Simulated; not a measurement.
# Ta3Se2: a trial structure relaxed, part 2 of 2

Aim: relax Ta3Se2 from this start, anti-corundum type (R-3c, No. 167), and see where it ends.

DFT PBE, scalar-relativistic, plane waves, PAW. The steps go on from the part before.

## Step 4: The relaxation

Contents of input.yaml:

```yaml
crystal:
  lattice:
    - [3.3518096495, 1.9351682034, 4.8756477769]
    - [-3.3518096495, 1.9351682034, 4.8756477769]
    - [0.0, -3.8703364068, 4.8756477769]
  atoms:
    - { symbol: Ta, position: [0.9955387854, 0.5044612146, 0.75] }
    - { symbol: Ta, position: [0.75, 0.9955387854, 0.5044612146] }
    - { symbol: Ta, position: [0.5044612146, 0.75, 0.9955387854] }
    - { symbol: Ta, position: [0.0044612146, 0.4955387854, 0.25] }
    - { symbol: Ta, position: [0.25, 0.0044612146, 0.4955387854] }
    - { symbol: Ta, position: [0.4955387854, 0.25, 0.0044612146] }
    - { symbol: Se, position: [0.8976924581, 0.8976924581, 0.8976924581] }
    - { symbol: Se, position: [0.6023075419, 0.6023075419, 0.6023075419] }
    - { symbol: Se, position: [0.1023075419, 0.1023075419, 0.1023075419] }
    - { symbol: Se, position: [0.3976924581, 0.3976924581, 0.3976924581] }
basis:
  ecutwfc: 420
kpoints:
  mp_grid: { grid: [6, 6, 6] }
hamiltonian:
  xc: pbe
scf:
  occupations: { method: gaussian, width: 0.1 }
output:
  forces: true
  stress: true
  eigenvalues: true
relax:
  adjacent_minimum: "off"
  f_tol: 0.01
  max_steps: 80
  cell: { stress_tol: 0.05 }
```

Started as:

```sh
$ dft run input.yaml --threads 1 --pin off --max-ram 2560MiB --backend cpu --events-out ev --progress --plain --runs-dir out
```

Output:

```text
Warning: RAYON_NUM_THREADS=1 ignored (pool sized by the plan → 1); use --threads N
Engine: dft, aarch64-unknown-linux-gnu
Pseudopotentials: kind: paw
Pseudopotential: Ta, paw, valence charge 13, recommended cutoff 420 eV (normal), Ta.paw
Pseudopotential: Se, paw, valence charge 16, recommended cutoff 420 eV (normal), Se.paw
Functional definition: PBE
  parameter kappa = 0.804
  parameter beta = 0.06672455060314922
  exchange = pbe_x(kappa = kappa, mu = beta*pi^2/3)
  correlation = pbe_c(beta = beta)
Crystal: 10 atoms, lattice volume = 189.750 Å³
Basis set: ecut = 420 eV, 3731 PW (Γ), exchange–correlation on 90×90×90 points (8 copies of the dense FFT grid, shifted against one another)
Bands: 86, of which v1, the nominal top of the filled ones, is band 71 counted from 1 (70 counted from 0)
Symmetry: 12 space group operations
Space group: R-3c (ITA 167), of the structure as read, at distance tolerance 5.7e-5 Å
k-points: 32 of 216
Non-local potential: Ta, projectors of the file, l = 0: 3, l = 1: 2, l = 2: 2, l = 3: 1
Non-local potential: Se, projectors of the file, l = 0: 2, l = 1: 2, l = 2: 3, l = 3: 1
PAW form: soft (Blöchl's): semilocal exchange-correlation on the pseudo side does not see the compensation charge
PAW one-centre angular grid: Ta, 590 points (default); XC on 64 Gauss nodes
PAW one-centre angular grid: Se, 590 points (default); XC on 64 Gauss nodes
Initial density: superposition of atomic densities (neutral atoms: chi_scale 0, normalization atom), corrected by the library's trained network
Initial wavefunctions: pseudopotential atomic-orbital guess
Functional: x = pbe(κ = 0.804, μ = 0.2195149727645171), c = pbe(β = 0.06672455060314922)
SCF iter   1: F=—  HF=-81468.613920 eV  |F-HF|=—  |Δ(HF+E_count)|=         —  Δρ=7.54e-3  dr2=8.86e-2  ethr=1.77e-3  ⟨swp⟩=5.5  Hψ=9947  notcnv=0  defer=2
preconditioner: auto → Kerker (q_TF=auto, 2.600 Å⁻¹)  [metal: Δε(μ)=0.013 eV  Ē_g=7.062 eV  σ=0.100 eV  W_gap=0.07  n_scr=58 (ndim 8)  ℏωp=19.8 eV  f_vac=0.000  D(μ)=9.17/eV (n_scr^D=76)]
SCF iter   2: F=—  HF=-81468.603781 eV  |F-HF|=—  |Δ(HF+E_count)|=   1.01e-2  Δρ=4.59e-3  dr2=3.70e-2  ethr=6.24e-5  ⟨swp⟩=1.0  Hψ=3168  notcnv=0  defer=3
SCF iter   3: F=—  HF=-81468.596696 eV  |F-HF|=—  |Δ(HF+E_count)|=   7.09e-3  Δρ=6.00e-4  dr2=7.05e-4  ethr=2.61e-5  ⟨swp⟩=2.0  Hψ=3262  notcnv=0  defer=3
SCF iter   4: F=—  HF=-81468.596568 eV  |F-HF|=—  |Δ(HF+E_count)|=   1.28e-4  Δρ=2.70e-4  dr2=1.74e-4  ethr=4.96e-7  ⟨swp⟩=2.0  Hψ=4598  notcnv=0  defer=3
SCF iter   5: F=—  HF=-81468.596501 eV  |F-HF|=—  |Δ(HF+E_count)|=   6.63e-5  Δρ=9.40e-5  dr2=1.50e-5  ethr=1.22e-7  ⟨swp⟩=2.0  Hψ=4602  notcnv=0  defer=3
SCF iter   6: F=—  HF=-81468.596341 eV  |F-HF|=—  |Δ(HF+E_count)|=   1.60e-4  Δρ=2.47e-5  dr2=1.32e-6  ethr=1.05e-8  ⟨swp⟩=2.0  Hψ=4602  notcnv=0  defer=3
SCF iter   7: F=-81468.596341 eV  HF=-81468.596341 eV  |F-HF|=4.19e-9  |Δ(HF+E_count)|=   1.12e-8  Δρ=4.31e-6  dr2=3.03e-8  ethr=7.04e-11  ⟨swp⟩=8.0  Hψ=13742  notcnv=0
SCF 1 converged in 7 iterations: F = -81468.596341 eV  dr2 = 3.03e-8
relax step   1: F+E_penalty+E_count = -81468.59634107 eV  Δ(F+E_penalty+E_count) = +0.000e0 eV  max|allowed force component| = 3.683e-2 eV/Å  Δτ_max = 0.0000 Å  P = +0.585 GPa  Ω = 189.750 Å³  (7 SCF iters, dr2 threshold 1.00e-7 eV, accepted)
[... 13 lines left out ...]
relax step   2: F+E_penalty+E_count = -81468.59098777 eV  Δ(F+E_penalty+E_count) = +5.353e-3 eV  max|allowed force component| = 1.038e-1 eV/Å  Δτ_max = 0.0093 Å  P = -1.151 GPa  Ω = 191.211 Å³  energy of the carried Pulay correction = -3.698e-4 eV  (6 SCF iters, dr2 threshold 1.00e-6 eV, rejected (line search))
[... 13 lines left out ...]
relax step   3: F+E_penalty+E_count = -81468.59874374 eV  Δ(F+E_penalty+E_count) = -2.403e-3 eV  max|allowed force component| = 2.190e-2 eV/Å  Δτ_max = 0.0030 Å  P = +0.053 GPa  Ω = 190.068 Å³  energy of the carried Pulay correction = -8.079e-5 eV  (9 SCF iters, accepted)
[... 11 lines left out ...]
relax step   4: F+E_penalty+E_count = -81468.59883221 eV  Δ(F+E_penalty+E_count) = -8.846e-5 eV  max|allowed force component| = 2.921e-3 eV/Å  Δτ_max = 0.0022 Å  P = +0.010 GPa  Ω = 190.174 Å³  energy of the carried Pulay correction = -1.076e-4 eV  (6 SCF iters, dr2 threshold 3.00e-8 eV, accepted)
[... 17 lines left out ...]
relax step   5: F+E_penalty+E_count = -81468.59894182 eV  Δ(F+E_penalty+E_count) = -1.096e-4 eV  max|allowed force component| = 2.952e-3 eV/Å  Δτ_max = 0.0000 Å  P = +0.011 GPa  Ω = 190.174 Å³  stress off target by 1.82e-2 GPa  SCF on the basis re-selected at this cell (its energy is not comparable with the rows above)  (9 SCF iters)
basis re-selected at this cell: Δ(F+E_penalty+E_count) = -1.096e-4 eV, ΔP = +0.000 GPa vs the last step (what re-selecting the basis moved, of the pressure what is left beyond the Pulay correction that the steps carried, after the strain that the cell walked since its last selection, with what the two solves' SCF thresholds leave and, on support functions, any second-order correction that the steps lacked; it is no measure of the basis error at this ecutwfc). This SCF's stress stands 1.82e-2 GPa from its target on what of the cell is left free (relax.cell.stress_tol is 5.00e-2 GPa) and its largest allowed force component is 2.95e-3 eV/Å (relax.f_tol is 1.00e-2 eV/Å): within both
SCF converged after 9 iterations
Free energy (F): -81468.598942 eV
Harris-Foulkes:  -81468.598942 eV  (|F-HF|=1.46e-11)
Internal energy: -81468.553221 eV  (E = F + TS)
E sigma→0 (E₀):  -81468.576082 eV
Entropy (-TS):   -0.045721 eV (-4.572 meV/atom)
Fermi energy:    16.461921 eV
--- Per-component energies (eV) ---
  E_band       = -1993.298910
  E_kinetic    = 2678.319760
  E_local      = -12400.702486  (includes V_loc(G=0)·N_el)
  E_nonlocal   = -2289.623270
  E_hartree    = 5724.721285
  E_xc         = -1729.327858
  E_vxc        = -1620.027136  (∫ρ·V_xc dr)
  E_paw        = -58029.940228  (= ΣΔE_a)
  E_vpaw       = 189.293070  (= ΣTr[D̂ρ^β])
  E_aug_tail   = -0.001421  (compensation charges beyond the density's cutoff)
  E_ewald      = -15421.999004
  E_smearing   = -0.045721  (= −TS)
  E_closure    = -0.000000  (closes the sum)
  Σ components = -81468.598942   (vs F -81468.598942, Δ=0.00e0)
--- Forces (eV/Å), atoms counted from 1 ---
  atom   1  Ta    -0.00024347    -0.00000000    -0.00000000
  atom   2  Ta     0.00012173    -0.00021085    -0.00000000
  atom   3  Ta     0.00012173     0.00021085    -0.00000000
  atom   4  Ta     0.00024347     0.00000000     0.00000000
  atom   5  Ta    -0.00012173     0.00021085     0.00000000
  atom   6  Ta    -0.00012173    -0.00021085     0.00000000
  atom   7  Se    -0.00000000    -0.00000000     0.00295247
  atom   8  Se    -0.00000000     0.00000000    -0.00295247
  atom   9  Se     0.00000000     0.00000000    -0.00295247
  atom  10  Se     0.00000000    -0.00000000     0.00295247
  max |Σ_I F_I| component: 1.85e-17 eV/Å
--- Stress (GPa, compression-positive) ---
        0.006669       0.000000      -0.000000
        0.000000       0.006669       0.000000
       -0.000000      -0.000000       0.018206
  P = ⅓ Tr σ = 0.0105 GPa (0.105 kbar)
--- Band table (eV; the first three rows and the last of 32) ---
  k-point 0: bands = ["-51.8640", "-51.8416", "-51.8226", "-51.8226", "-51.8080", "-51.8080", "-32.7737", "-32.7732", "-32.7669", "-32.7666", "-32.7559", "-32.7559", "-32.7557", "-32.7557", "-32.7544", "-32.7544", "-32.7543", "-32.7543", "-32.7249", "-32.7249", "-32.7246", "-32.7246", "-32.7243", "-32.7243", "-32.7242", "-32.7242", "-18.7941", "-18.7054", "-18.5985", "-18.5791", "-18.5791", "-18.4970", "-18.4970", "-18.3585", "-18.3585", "-18.3310", "-18.2439", "-18.2439", "-18.2318", "-18.1988", "-18.1988", "-18.1262", "-18.1262", "-18.0949", "0.6051", "1.5479", "2.0083", "2.0349", "9.9946", "9.9946", "9.9999", "10.2160", "10.2160", "10.4581", "10.9554", "11.0616", "11.0616", "11.2834", "11.2834", "11.9474", "13.9160", "13.9160", "13.9932", "14.9785", "15.0267", "15.0267", "15.1856", "15.1856", "15.2691", "15.2691", "15.3367", "15.9383", "16.4678", "17.5378", "17.5878", "17.5878", "17.7873", "17.7873", "18.0245", "18.0245", "18.9060", "18.9060", "19.1016", "19.4416", "19.4416", "19.9720"]
[... 3 lines left out ...]
--- Relaxed structure (4 steps of the walk, 3 accepted, 1 SCFs on fresh bases) ---
  F+E_penalty+E_count = -81468.59894182 eV   max|allowed force component| = 2.952e-3 eV/Å   (the final SCF, on the basis selected at the relaxed cell)
  cell:  # Å, volume = 190.1739 Å³
    - [3.359399978345173, 1.939550481813208, 4.86448533077259]
    - [-3.359399978345173, 1.939550481813208, 4.86448533077259]
    - [-1.3468665552175121e-20, -3.879100963626416, 4.86448533077259]
  atoms:
    - { symbol: Ta, position: [0.9959711490212554, 0.5040288509787448, 0.7500000000000001] }
    - { symbol: Ta, position: [0.7500000000000002, 0.9959711490212554, 0.5040288509787447] }
    - { symbol: Ta, position: [0.5040288509787448, 0.7500000000000001, 0.9959711490212555] }
    - { symbol: Ta, position: [0.004028850978744641, 0.4959711490212554, 0.25] }
    - { symbol: Ta, position: [0.24999999999999997, 0.004028850978744641, 0.4959711490212554] }
    - { symbol: Ta, position: [0.49597114902125544, 0.25000000000000006, 0.004028850978744669] }
    - { symbol: Se, position: [0.8976955825142451, 0.8976955825142451, 0.8976955825142451] }
    - { symbol: Se, position: [0.6023044174857548, 0.6023044174857548, 0.6023044174857548] }
    - { symbol: Se, position: [0.10230441748575482, 0.10230441748575482, 0.10230441748575482] }
    - { symbol: Se, position: [0.3976955825142452, 0.3976955825142452, 0.3976955825142452] }
```

Run time: 2.6 min. Hardware: 1 thread of Arm Neoverse V2, shared host; peak memory 0.69 GiB.

Relaxation path:

| step | energy from step 1 (eV/cell) | largest force component (eV/Å) | pressure (GPa) | volume (Å³) |
| --- | --- | --- | --- | --- |
| 1 | 0.0000 | 0.0368 | 0.58 | 189.75 |
| 2 | 0.0054 | 0.1038 | -1.15 | 191.21 |
| 3 | -0.0024 | 0.0219 | 0.05 | 190.07 |
| 4 | -0.0025 | 0.0029 | 0.01 | 190.17 |
| 5 | -0.0026 | 0.0030 | 0.01 | 190.17 |

Step 1 is the start. Step 5 repeats the geometry before it on a plane-wave basis chosen anew for that cell, so its energy need not be comparable with the rows above. Step 2 was tried and not accepted.

Lengths and angles in the start's conventional setting:

|  | before | after | change |
| --- | --- | --- | --- |
| a (Å) | 6.704 | 6.719 | +0.2 % |
| b (Å) | 6.704 | 6.719 | +0.2 % |
| c (Å) | 14.627 | 14.593 | -0.2 % |
| volume (Å³/atom) | 18.97 | 19.02 | +0.2 % |
| shortest distance (Å) | 2.595 | 2.598 | +0.1 % |
| space group (0.01 Å) | R-3c | R-3c | same |

The run keeps the 12 symmetry operations of the start, so it could not have lowered the symmetry.

## Step 5: Results

The summary covers parts 1 to 2. Changes of volume or cell count from the first structure of part 1.

Formation energies count from the elements, computed with the same settings in runs not shown here.

```
                          quantity                                                                        value
               cell (conventional)  a = 6.719 Å, b = 6.719 Å, c = 14.593 Å, α = 90.00°, β = 90.00°, γ = 120.00°
                       space group                                                               R-3c (No. 167)
                            volume                                                                19.02 Å³/atom
                   gap on the mesh                                                                 none (metal)
formation energy from the elements                                                               +0.124 eV/atom
```

The space group stayed R-3c, and from the first guess the volume went from 20.83 to 19.02 Å³/atom. The formation energy of +0.12 eV/atom is positive, so the elements lie lower than this structure; another structure of the compound can lie lower. Spin-orbit coupling is left out for Ta.
